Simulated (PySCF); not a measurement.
# AlGeH3Cl2 (SMILES [Cl][Al]([Cl])[GeH3]): levels of theory compared

We compute a comparison of 6 runs (B2PLYP/cc-pVDZ, B3LYP/cc-pVDZ, CAM-B3LYP/cc-pVDZ, SVWN5/cc-pVDZ, TPSS/cc-pVDZ, CCSD(T)/cc-pVDZ) of AlGeH3Cl2. 

Program for the calculation: PySCF 2.14.0.

2 further runs of the same task are left out: 2 set aside as unsound or not needed.

## Step 1: The structure to begin with

AlGeH3Cl2: 7 atoms, total charge 0, spin state singlet. SMILES: `[Cl][Al]([Cl])[GeH3]`. The shape is that of a PBE0-D4/def2-TZVP optimisation.

Bond lengths: Cl1–Al2 2.090 Å, Al2–Cl3 2.090 Å, Al2–Ge4 2.455 Å, Ge4–H5 1.538 Å, Ge4–H6 1.538 Å, Ge4–H7 1.536 Å. Angles: Cl1–Al2–Cl3 117.0°, Cl1–Al2–Ge4 120.8°, Cl3–Al2–Ge4 122.2°, Al2–Ge4–H5 110.1°, Al2–Ge4–H6 110.1°, Al2–Ge4–H7 111.5°, H5–Ge4–H6 107.8°, H5–Ge4–H7 108.6°, H6–Ge4–H7 108.6°.

## Step 2: A single-point energy at B2PLYP/cc-pVDZ (run 1)

input.py reads:

```python
from pyscf import gto, dft, mp

molecule = gto.M(
    atom='''
Cl    -0.424100    -2.652100     1.313100
Al     0.619800    -0.950500     0.693500
Cl     2.634800    -0.825400     1.232600
Ge    -0.498400     0.806000    -0.607300
H     -1.057800     0.219800    -1.914600
H     -1.678600     1.383800     0.192100
H      0.465500     1.950200    -0.955200
''',
    verbose=3,
    max_memory=1860,
    charge=0,
    basis='cc-pvdz',
    spin=0,
)

mf = dft.RKS(molecule, xc='0.53*HF + 0.47*B88, 0.73*LYP')
mf.conv_tol = 1e-10
mf.grids.level = 5
mf.kernel()
if not mf.converged:
    mf = mf.newton().run(mf.mo_coeff, mf.mo_occ)

pt = mp.MP2(mf, frozen=24).run()
etot = mf.e_tot + 0.27 * pt.e_corr
print('PT2 part  %.8f' % (0.27 * pt.e_corr))
print('Final energy', etot)
```

Launch:

```console
OMP_NUM_THREADS=1 python input.py
```

The program printed:

```text
converged SCF energy = -3240.77497647912
E(RMP2) = -3241.32218977833  E_corr = -0.547213299211303
E(SCS-RMP2) = -3241.31228122104  E_corr = -0.537304741927294
PT2 part  -0.14774759
Final energy -3240.9227240699024
```

It took 25 s on 1 thread of Arm Neoverse V1, shared host; peak memory 0.51 GiB.

## Step 3: A single-point energy at B3LYP/cc-pVDZ (run 2)

start.xyz reads:

```xyz
7

Cl    -0.424100    -2.652100     1.313100
Al     0.619800    -0.950500     0.693500
Cl     2.634800    -0.825400     1.232600
Ge    -0.498400     0.806000    -0.607300
H     -1.057800     0.219800    -1.914600
H     -1.678600     1.383800     0.192100
H      0.465500     1.950200    -0.955200
```

run.py reads:

```python
from pyscf import gto, dft

mol = gto.M(
    atom='start.xyz',
    basis='cc-pvdz',
    max_memory=1860,
    verbose=3,
)

mf = dft.RKS(mol, xc='b3lyp')
mf.conv_tol = 1e-10
mf.grids.level = 5
mf.kernel()
if not mf.converged:
    mf = mf.newton().run(mf.mo_coeff, mf.mo_occ)

etot = mf.e_tot
print('Final energy', etot)
```

Launch:

```console
OMP_NUM_THREADS=1 python run.py
```

The program printed:

```text
converged SCF energy = -3241.84650483125
Final energy -3241.8465048312505
```

It took 25 s on 1 thread of Arm Neoverse V1, shared host; peak memory 0.51 GiB.

Runs 3 to 5 aren't shown in full; the table further down has their settings and results.

## Step 4: The energy at CCSD(T)/cc-pVDZ (run 6)

job.py reads:

```python
from pyscf import gto, cc

mol = gto.M(
    atom=[
    ('Cl', (-0.424100, -2.652100, 1.313100)),
    ('Al', (0.619800, -0.950500, 0.693500)),
    ('Cl', (2.634800, -0.825400, 1.232600)),
    ('Ge', (-0.498400, 0.806000, -0.607300)),
    ('H', (-1.057800, 0.219800, -1.914600)),
    ('H', (-1.678600, 1.383800, 0.192100)),
    ('H', (0.465500, 1.950200, -0.955200)),
],
    basis='cc-pvdz',
    verbose=4,
    spin=0,
    max_memory=1860,
)

hf = mol.RHF()
hf.conv_tol = 1e-10
hf.kernel()
if not hf.converged:
    hf = hf.newton().run(hf.mo_coeff, hf.mo_occ)

mycc = cc.CCSD(hf, frozen=24)
mycc.kernel()
e_t = mycc.ccsd_t()
e_final = mycc.e_tot + e_t
print('Final energy', e_final)
```

Launch:

```console
OMP_NUM_THREADS=1 python job.py
```

The program printed:

```text
PySCF version 2.14.0

[... 61 lines left out ...]
converged SCF energy = -3238.15772778368
[... 12 lines left out ...]
Init t2, MP2 energy = -3238.5998968197  E_corr(MP2) -0.442169036018902
[... 12 lines left out ...]
CCSD converged
[... 2 lines left out ...]
Final energy -3238.6626745105987
```

Wall time 42 s (1 thread of Arm Neoverse V1, shared host); peak memory 0.43 GiB.

## Step 5: All runs side by side

| run | level | frozen core orbitals | integration grid | energy (Eh) | dipole moment (D) of the reference | HOMO energy (eV) | LUMO energy (eV) | wall time |
| --- | --- | --- | --- | --- | --- | --- | --- | --- |
| 1 | B2PLYP/cc-pVDZ | 24 | 5 | -3240.922724 | 1.46 | -9.16 | -0.64 | 25 s |
| 2 | B3LYP/cc-pVDZ | – | 5 | -3241.846505 | 1.40 | -8.00 | -1.87 | 25 s |
| 3 | CAM-B3LYP/cc-pVDZ | – | 5 | -3241.896472 | 1.44 | -9.45 | -0.70 | 42 s |
| 4 | SVWN5/cc-pVDZ | – | 5 | -3234.556474 | 1.45 | -7.19 | -2.61 | 15 s |
| 5 | TPSS/cc-pVDZ | – | 5 | -3241.788652 | 1.30 | -7.25 | -2.38 | 47 s |
| 6 | CCSD(T)/cc-pVDZ | 24 | – | -3238.662675 | 1.50 | -10.82 | 1.07 | 42 s |

## Step 6: Results

| quantity | value |
| --- | --- |
| run 6: total energy | -3238.66267 Eh |
| run 6: dipole moment (Hartree–Fock density) | 1.50 D |
| run 6: HOMO energy (Hartree–Fock orbitals) | -10.82 eV |
| run 6: LUMO energy (Hartree–Fock orbitals) | 1.07 eV |
| run 6: HOMO–LUMO gap (Hartree–Fock orbitals) | 11.89 eV |
| run 6: correlation energy (24 core orbitals frozen) | -504.9 mEh |
| run 6: (T) correction | -11.90 mEh |
| run 6: T1 diagnostic | 0.010 |

What this shows: Over runs 1, 2, 3, 4, 5 the dipole moment (its size) runs from 1.30 D (TPSS/cc-pVDZ) to 1.46 D (B2PLYP/cc-pVDZ). A double hybrid's value is that of its SCF part. Over runs 1, 2, 3, 4, 5 the HOMO–LUMO gap runs from 4.59 eV (SVWN5/cc-pVDZ) to 8.76 eV (CAM-B3LYP/cc-pVDZ). Totals of different functionals can't be ranked against each other. All runs together took 3.3 min, the longest 47 s.
